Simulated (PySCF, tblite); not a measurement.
# C5H6O2Se: geometry, infrared bands and NMR shifts

Wanted: the infrared bands and NMR shifts of C5H6O2Se (`O=CO/C=C1/CC[Se]1`), by calculation.

The runs use tblite 0.8.0 and PySCF 2.14.0, with density-fitted response routines of our own; the level of theory stands in each step. All values are computed, except where a source is named. Atoms are numbered from 0 throughout.

**1. The molecule as given**

14 atoms, charge 0, multiplicity 1; geometry from: force field or distance geometry start.

Bonds of the start (Å): O0–C1 1.23, C1–O2 1.40, O2–C3 1.40, C3–C4 1.31, C4–C5 1.50, C5–C6 1.51, C6–Se7 1.94, Se7–C4 1.91, C1–H8 1.10, C3–H9 1.11, C5–H10 1.11, C5–H11 1.12, C6–H12 1.10, C6–H13 1.12.

**2. Relaxing the molecule with GFN2-xTB**

What the job is given:

```
{"job": {"kind": "relax", "xc": "GFN2-xTB", "basis": "xTB"}, "charge": 0, "multiplicity": 1}
O      2.239600     0.501800    -0.987100
C      2.765100     0.420900     0.123200
O      2.196800    -0.226900     1.232800
C      0.924200    -0.794700     1.064000
C     -0.139900    -0.100500     0.732800
C     -1.560400    -0.526200     0.506500
C     -1.952900     0.686600    -0.299900
Se    -0.456100     1.740200     0.330900
H      3.760400     0.860400     0.271000
H      0.880500    -1.883000     1.263500
H     -2.142800    -0.664600     1.437400
H     -1.586300    -1.465400    -0.110700
H     -1.968300     0.414100    -1.362000
H     -2.960700     1.036800     0.055400
```

Started as:

```console
$ OMP_NUM_THREADS=1 python probes_run.py task.json out
```

One launch serves the whole session: the jobs run in the order shown.

Log:

```text
step      E/eV     max force
  0    -680.43508    2.827
  1    -680.63660    3.169
  2    -680.74330    1.037
  3    -680.79209    0.743
  4    -680.84463    0.605
  5    -680.86313    0.426
  6    -680.87364    0.198
  7    -680.87927    0.190
  8    -680.88403    0.182
  9    -680.88767    0.201
 10    -680.89050    0.133
 11    -680.89266    0.129
 12    -680.89501    0.133
 13    -680.89837    0.214
 14    -680.90347    0.288
 15    -680.91049    0.301
 16    -680.91898    0.304
 17    -680.92873    0.328
 18    -680.93929    0.323
 19    -680.95056    0.362
 20    -680.96227    0.296
 21    -680.97026    0.230
 22    -680.97665    0.215
 23    -680.98303    0.205
 24    -680.99097    0.243
 25    -681.00043    0.278
 26    -681.00348    0.666
 27    -681.01493    0.273
 28    -681.02039    0.197
 29    -681.03096    0.215
 30    -681.03635    0.223
 31    -681.04339    0.242
 32    -681.04885    0.210
 33    -681.05526    0.257
 34    -681.06349    0.330
 35    -681.07267    0.268
 36    -681.07875    0.476
 37    -681.08516    0.263
 38    -681.08862    0.154
 39    -681.09059    0.107
 40    -681.09244    0.081
 41    -681.09341    0.089
 42    -681.09410    0.066
 43    -681.09466    0.072
 44    -681.09508    0.046
 45    -681.09532    0.044
 46    -681.09551    0.043
 47    -681.09575    0.064
 48    -681.09607    0.071
 49    -681.09644    0.056
 50    -681.09682    0.056
 51    -681.09720    0.047
 52    -681.09756    0.048
 53    -681.09785    0.038
 54    -681.09802    0.030
 55    -681.09812    0.028
 56    -681.09822    0.033
 57    -681.09835    0.033
 58    -681.09856    0.035
 59    -681.09876    0.034
 60    -681.09898    0.033
 61    -681.09919    0.036
 62    -681.09935    0.030
 63    -681.09945    0.020
 64    -681.09950    0.017
 65    -681.09953    0.015
 66    -681.09956    0.013
 67    -681.09959    0.012
 68    -681.09961    0.010
 69    -681.09962    0.009
```

Wall time 1 s (1 thread of Intel Xeon at 2.70GHz, shared host); peak memory 0.18 GiB.

The steps of the relaxation: (not every step is listed)

```csv
step,energy from step 0 (eV),largest force (eV/Å)
0,0.0000,2.8265
1,-0.2015,3.1691
2,-0.3082,1.0365
3,-0.3570,0.7433
4,-0.4096,0.6051
5,-0.4280,0.4264
6,-0.4386,0.1983
7,-0.4442,0.1903
8,-0.4490,0.1820
13,-0.4633,0.2142
18,-0.5042,0.3227
23,-0.5480,0.2046
28,-0.5853,0.1969
33,-0.6202,0.2573
38,-0.6535,0.1539
43,-0.6596,0.0716
48,-0.6610,0.0710
53,-0.6628,0.0378
58,-0.6635,0.0349
63,-0.6644,0.0201
64,-0.6644,0.0173
65,-0.6644,0.0148
66,-0.6645,0.0128
67,-0.6645,0.0124
68,-0.6645,0.0102
69,-0.6645,0.0086
```

Distances of close pairs at the start and the end, largest changes first:

| bond | before (Å) | after (Å) | change (Å) |
| --- | --- | --- | --- |
| C1–O2 | 1.405 | 1.311 | -0.094 |
| C6–Se7 | 1.936 | 1.992 | +0.056 |
| C6–H13 | 1.125 | 1.087 | -0.037 |
| C5–H11 | 1.124 | 1.092 | -0.033 |
| O0–C1 | 1.231 | 1.201 | -0.030 |
| C3–H9 | 1.107 | 1.083 | -0.024 |
| C5–C6 | 1.508 | 1.532 | +0.024 |
| C3–C4 | 1.313 | 1.330 | +0.017 |

The end geometry stands in the next job.

**3. Harmonic vibrations with GFN2-xTB**

What the job is given:

```
{"job": {"kind": "ir", "xc": "GFN2-xTB", "basis": "xTB"}, "charge": 0, "multiplicity": 1}
O      2.304127     1.205479    -0.527137
C      2.821900     0.506857     0.301343
O      2.285070    -0.436180     1.037211
C      0.940057    -0.781625     0.990436
C     -0.081562    -0.177380     0.389634
C     -1.526388    -0.598994     0.424320
C     -2.120775     0.617579    -0.293232
Se    -0.320204     1.392751    -0.649346
H      3.895463     0.572287     0.552024
H      0.788171    -1.684065     1.569251
H     -1.904964    -0.738824     1.438130
H     -1.686902    -1.528520    -0.124874
H     -2.677323     0.389498    -1.198911
H     -2.717348     1.260665     0.349009
```

Log:

```text
mode    cm-1     km/mol
  1      26.9      2.53
  2      86.2      0.26
  3     155.3      2.37
  4     189.1      9.78
  5     226.1     19.98
  6     342.1      2.60
  7     384.6      1.66
  8     421.2     18.18
  9     513.8     30.64
 10     523.9      0.68
 11     658.4      1.47
 12     743.9      0.74
 13     763.4     19.90
 14     811.2     28.56
 15     880.3      0.22
 16     919.9      7.20
 17     959.8     64.29
 18    1033.8      2.01
 19    1055.1      1.50
 20    1095.1      1.82
 21    1155.7      6.81
 22    1166.8     90.47
 23    1173.8     91.63
 24    1255.7     32.12
 25    1277.1     22.97
 26    1359.8     16.61
 27    1440.1      3.95
 28    1463.6      1.71
 29    1646.4      7.30
 30    1734.9    294.04
 31    2820.8     84.56
 32    2963.6     12.99
 33    2981.5     22.10
 34    3007.0     27.96
 35    3011.4     24.44
 36    3045.3      9.69
```

It took 0.91 s on 1 thread of Intel Xeon at 2.70GHz, shared host; peak memory 0.18 GiB.

Which atoms move in the most intense modes:

| cm⁻¹ | km/mol | atoms |
| --- | --- | --- |
| 514 | 30.6 | C3 21 %, C6 21 %, C5 11 %, C4 10 % |
| 811 | 28.6 | O2 45 %, C1 17 %, O0 15 % |
| 960 | 64.3 | C3 46 %, C1 18 %, O2 11 % |
| 1167 | 90.5 | O2 22 %, H10 17 %, C1 17 % |
| 1174 | 91.6 | H11 23 %, H13 17 %, O2 15 %, C1 11 % |
| 1256 | 32.1 | C5 26 %, H11 23 %, H10 19 %, H9 15 % |
| 1735 | 294.0 | C1 57 %, O0 35 % |
| 2821 | 84.6 | H8 94 % |

**4. Shielding tensors: PBE0/pcSseg-1**

Settings changed since step 3:

```diff
@@ -1,2 +1,2 @@
-{"job": {"kind": "ir", "xc": "GFN2-xTB", "basis": "xTB"}, "charge": 0, "multiplicity": 1}
+{"job": {"kind": "nmr", "xc": "PBE0", "basis": "pcSseg-1"}, "charge": 0, "multiplicity": 1}
 O      2.304127     1.205479    -0.527137
```

Method: GIAO PBE0/pcSseg-1 NMR shielding, non-relativistic, gas phase.

Log:

```text
coarse grid: 58424 points
cycle   1  E = -2744.9875954885  dE =  4.672e-01  |g| = 1.054e+00  |ddm| = 3.814e+00
cycle   2  E = -2744.6494146420  dE =  3.382e-01  |g| = 1.617e+00  |ddm| = 1.544e+00
cycle   3  E = -2745.0958564587  dE = -4.464e-01  |g| = 4.275e-01  |ddm| = 1.272e+00
cycle   4  E = -2745.1244822306  dE = -2.863e-02  |g| = 1.482e-01  |ddm| = 3.468e-01
cycle   5  E = -2745.1281705289  dE = -3.688e-03  |g| = 3.288e-02  |ddm| = 1.197e-01
cycle   6  E = -2745.1283493828  dE = -1.789e-04  |g| = 1.101e-02  |ddm| = 3.070e-02
cycle   7  E = -2745.1283749026  dE = -2.552e-05  |g| = 3.705e-03  |ddm| = 1.161e-02
cycle   8  E = -2745.1283780099  dE = -3.107e-06  |g| = 7.406e-04  |ddm| = 3.468e-03
final grid: 123768 points
cycle   9  E = -2745.1284272583  dE =  1.600e-07  |g| = 1.166e-03  |ddm| = 1.916e-03
cycle  10  E = -2745.1284265684  dE =  6.899e-07  |g| = 2.155e-03  |ddm| = 2.488e-03
cycle  11  E = -2745.1284275493  dE = -9.809e-07  |g| = 2.583e-04  |ddm| = 1.620e-03
cycle  12  E = -2745.1284275636  dE = -1.428e-08  |g| = 4.404e-05  |ddm| = 2.213e-04
cycle  13  E = -2745.1284275640  dE = -3.984e-10  |g| = 6.356e-06  |ddm| = 4.950e-05
converged SCF energy = -2745.1284275640

GIAO shielding tensors (ppm)
atom      isotropic    diamagn.    paramagn.     s11        s22        s33       span
  0 O      -98.728     404.981    -503.709   -363.854   -190.738    258.406    622.260
  1 C       23.078     244.319    -221.241    -74.412     69.935     73.711    148.123
  2 O       98.405     396.431    -298.025    -86.678    145.693    236.201    322.879
  3 C       42.863     250.684    -207.821    -61.979     89.633    100.936    162.914
  4 C       41.338     261.347    -220.009    -54.380     41.680    136.713    191.093
  5 C      153.612     248.332     -94.721    126.070    161.975    172.789     46.719
  6 C      166.673     250.236     -83.562    151.576    163.410    185.034     33.458
  7 Se    1282.529    2996.107   -1713.578    695.927   1137.654   2014.005   1318.078
  8 H       23.993      24.275      -0.281     19.375     23.468     29.137      9.762
  9 H       24.805      31.081      -6.276     22.407     22.873     29.135      6.727
 10 H       28.695      29.664      -0.969     24.685     26.759     34.640      9.955
 11 H       28.329      29.836      -1.507     24.462     26.681     33.844      9.382
 12 H       29.214      29.500      -0.286     25.079     26.561     36.002     10.923
 13 H       28.875      29.531      -0.656     24.744     26.521     35.360     10.615
```


Shifts follow as δ = σ(reference) − σ, with reference shieldings (ppm) from runs at the same level and on the same kind of geometry: 1H TMS 31.72, 13C TMS 186.9, 17O H2O 336.1, 77Se Me2Se 1758. The references are single molecules in the gas phase, so shifts against H2O, NH3, PH3, H3PO4 or CFCl3 are not on the usual liquid scales and can be off by tens of ppm. Atoms listed in one row are averaged.

```
   atoms                                    environment  σ (ppm)  δ (ppm)
      C1                          ester carbonyl carbon     23.1    163.8
      C4  β carbon of an enol-ether or enamine type C=C     41.3    145.6
      C3                   alkene carbon bearing oxygen     42.9    144.1
      C5                                allylic sp3 CH2    153.6     33.3
      C6                           sp3 CH2 bonded to Se    166.7     20.3
      H8           hydrogen on an ester carbonyl carbon    23.99     7.72
      H9    hydrogen on an alkene carbon bearing oxygen    24.81     6.91
H10, H11                 hydrogen on an allylic sp3 CH2    28.51     3.20
H12, H13            hydrogen on an sp3 CH2 bonded to Se    29.04     2.67
      O0                          ester carbonyl oxygen    -98.7    434.8
      O2                            ester alkoxy oxygen     98.4    237.7
     Se7   selenium bonded to 2 C, in a 4-membered ring     1283      476
```

The run also stored atomic charges by several schemes (e):

| atoms | Mulliken | IAO | Hirshfeld | ESP fit |
| --- | --- | --- | --- | --- |
| O0 | -0.42 | -0.44 | -0.22 | -0.46 |
| C1 | 0.45 | 0.41 | 0.18 | 0.64 |
| O2 | -0.42 | -0.29 | -0.08 | -0.38 |
| C3 | 0.23 | -0.04 | -0.02 | 0.11 |
| C4 | -0.39 | -0.15 | -0.05 | -0.14 |
| C5 | -0.11 | -0.26 | -0.07 | -0.35 |
| C6 | -0.26 | -0.38 | -0.09 | -0.02 |
| Se7 | 0.10 | 0.25 | 0.07 | 0.00 |

Mayer bond orders: O0–C1 1.91, C1–O2 1.13, O2–C3 0.90, C3–C4 1.78, C4–C5 0.98, C5–C6 1.00, C6–Se7 1.01, Se7–C4 1.07.

Ring of atoms C4, C5, C6, Se7: NICS(0) -2.1, NICS(1) -0.7, NICS(1)zz 5.1 ppm (means of both faces).

The fields below are evaluated on a grid from the run's orbitals.

Frontier orbitals at PBE0/pcSseg-1, with the share of their density that lies nearest to each atom:

| orbital | energy (eV) | lies on |
| --- | --- | --- |
| HOMO | -5.83 | Se7 56 %; C3 18 %; C4 7 % |
| LUMO | -0.67 | C1 27 %; O0 18 %; C4 17 % |

ELF in a plane through or near 10 of the atoms.

Ten even steps from ' ' (0.00) to '@' (1.00):
```
                                                        
                                                        
                                                        
                    ..##%%==                            
                    ++@@@@@@                            
              ....  --@@@@@@      ::..                  
            ..++**..::@@@@##    --++==..                
            ::##@@##**==..==::==++****::                
              ++==--%%..--%%++@@--::==::                
      ::%%##--::##****==%%--::@@++--##==                
      ##@@@@@@==..==..  --****==::%%++==--..            
      ##@@@@@@==--**--  ::####------@@--++::            
      ::@@%%**==%%##%%..::--::..**##::****::            
              ==%%++%%::--::++**--**==--::..            
            ..**%%%%##  ==++--::==--..                  
              --++==..  --%%%%##==                      
                ..      ::++**++::                      
                          ::::..                        
                                                        
                                                        
```
The map spans 13.0 Å across and 9.3 Å up, centred on the molecule. Atoms in the plane (x, y in Å): O0 (-2.2, -1.6), C1 (-2.8, -0.5), O2 (-2.3, 0.7), C3 (-1.0, 1.0), C4 (0.1, 0.2), C5 (1.5, 0.6), C6 (2.2, -0.8), Se7 (0.4, -1.7), H8 (-3.9, -0.5), H9 (-0.9, 2.1).

log10 of the density (e/Å³) in the same plane.

Ten even steps from ' ' (-4.0) to '@' (2.2):
```
                                                        
                                                        
                    ..::::....                          
                  ..::------::..........                
              ....::--======--::::::::::..              
            ::------==****++------==----::..            
          ::--==++++++****++====++++++==::..            
      ....--==++**##**####**++++****++==--::..          
      ..::--==++##@@**####******####**++--::..          
    ..::--==++**####******##%%********++==--::..        
    ..--==******##**++==++******++******++==--..        
    ..--==******##**++==++******++**%%**++==--..        
    ..::==++++**####**++++**####********++==--..        
      ..::--==++####**++++**@@%%**++++++==--::..        
        ..::--==****++==++**####++======--::::          
          ..::--======--==++++++==----::::..            
            ..::----------======----::....              
                ......::::--------::..                  
                        ..........                      
                                                        
```
The map spans 13.0 Å across and 9.3 Å up, centred on the molecule. Atoms in the plane (x, y in Å): O0 (-2.2, -1.6), C1 (-2.8, -0.5), O2 (-2.3, 0.7), C3 (-1.0, 1.0), C4 (0.1, 0.2), C5 (1.5, 0.6), C6 (2.2, -0.8), Se7 (0.4, -1.7), H8 (-3.9, -0.5), H9 (-0.9, 2.1).

On the surface of density 0.002 e/bohr³ the electrostatic potential runs from -1.44 V near O0 to 1.17 V near H8.

**5. What came out**

| quantity | value |
| --- | --- |
| strongest single infrared mode (GFN2-xTB) | 1735 cm⁻¹, 294 km/mol |
| zero-point energy (GFN2-xTB) | 61.9 kcal/mol |
| 13C shifts against TMS (PBE0/pcSseg-1) | 163.8, 145.6, 144.1, 33.3, 20.3 ppm |
| 1H shifts against TMS (PBE0/pcSseg-1, means over atoms taken as alike) | 7.72, 6.91, 3.20, 2.67 ppm |
| 17O shifts against H2O (PBE0/pcSseg-1) | 434.8, 237.7 ppm |
| 77Se shifts against Me2Se (PBE0/pcSseg-1) | 476 ppm |
| surface potential, least and greatest | -1.44 V and 1.17 V |

The optimisation took 69 steps and gained 0.665 eV; among the close pairs (by a distance rule), C1–O2 changed most, from 1.405 to 1.311 Å. No mode is imaginary among the 36: a minimum at this level. The strongest single mode, at 1735 cm⁻¹, moves mainly C1 and O0. Unscaled tight-binding wavenumbers are off by several per cent, some by more. Its intensities can rank the bands wrongly. The most deshielded carbon is C1 (ester carbonyl carbon), at 163.8 ppm: it is a carbonyl in resonance with an O or N lone pair, the region of acids, esters and amides. At PBE0/pcSseg-1: The widest tensor belongs to Se7: span 1318 ppm, with a paramagnetic part of -1714 ppm. By nearest atom (PBE0/pcSseg-1), the HOMO sits on Se7 56 %; C3 18 % and the LUMO on C1 27 %; O0 18 %. Spin-orbit coupling is left out, which matters for shieldings and couplings at and beside the heavy atoms.
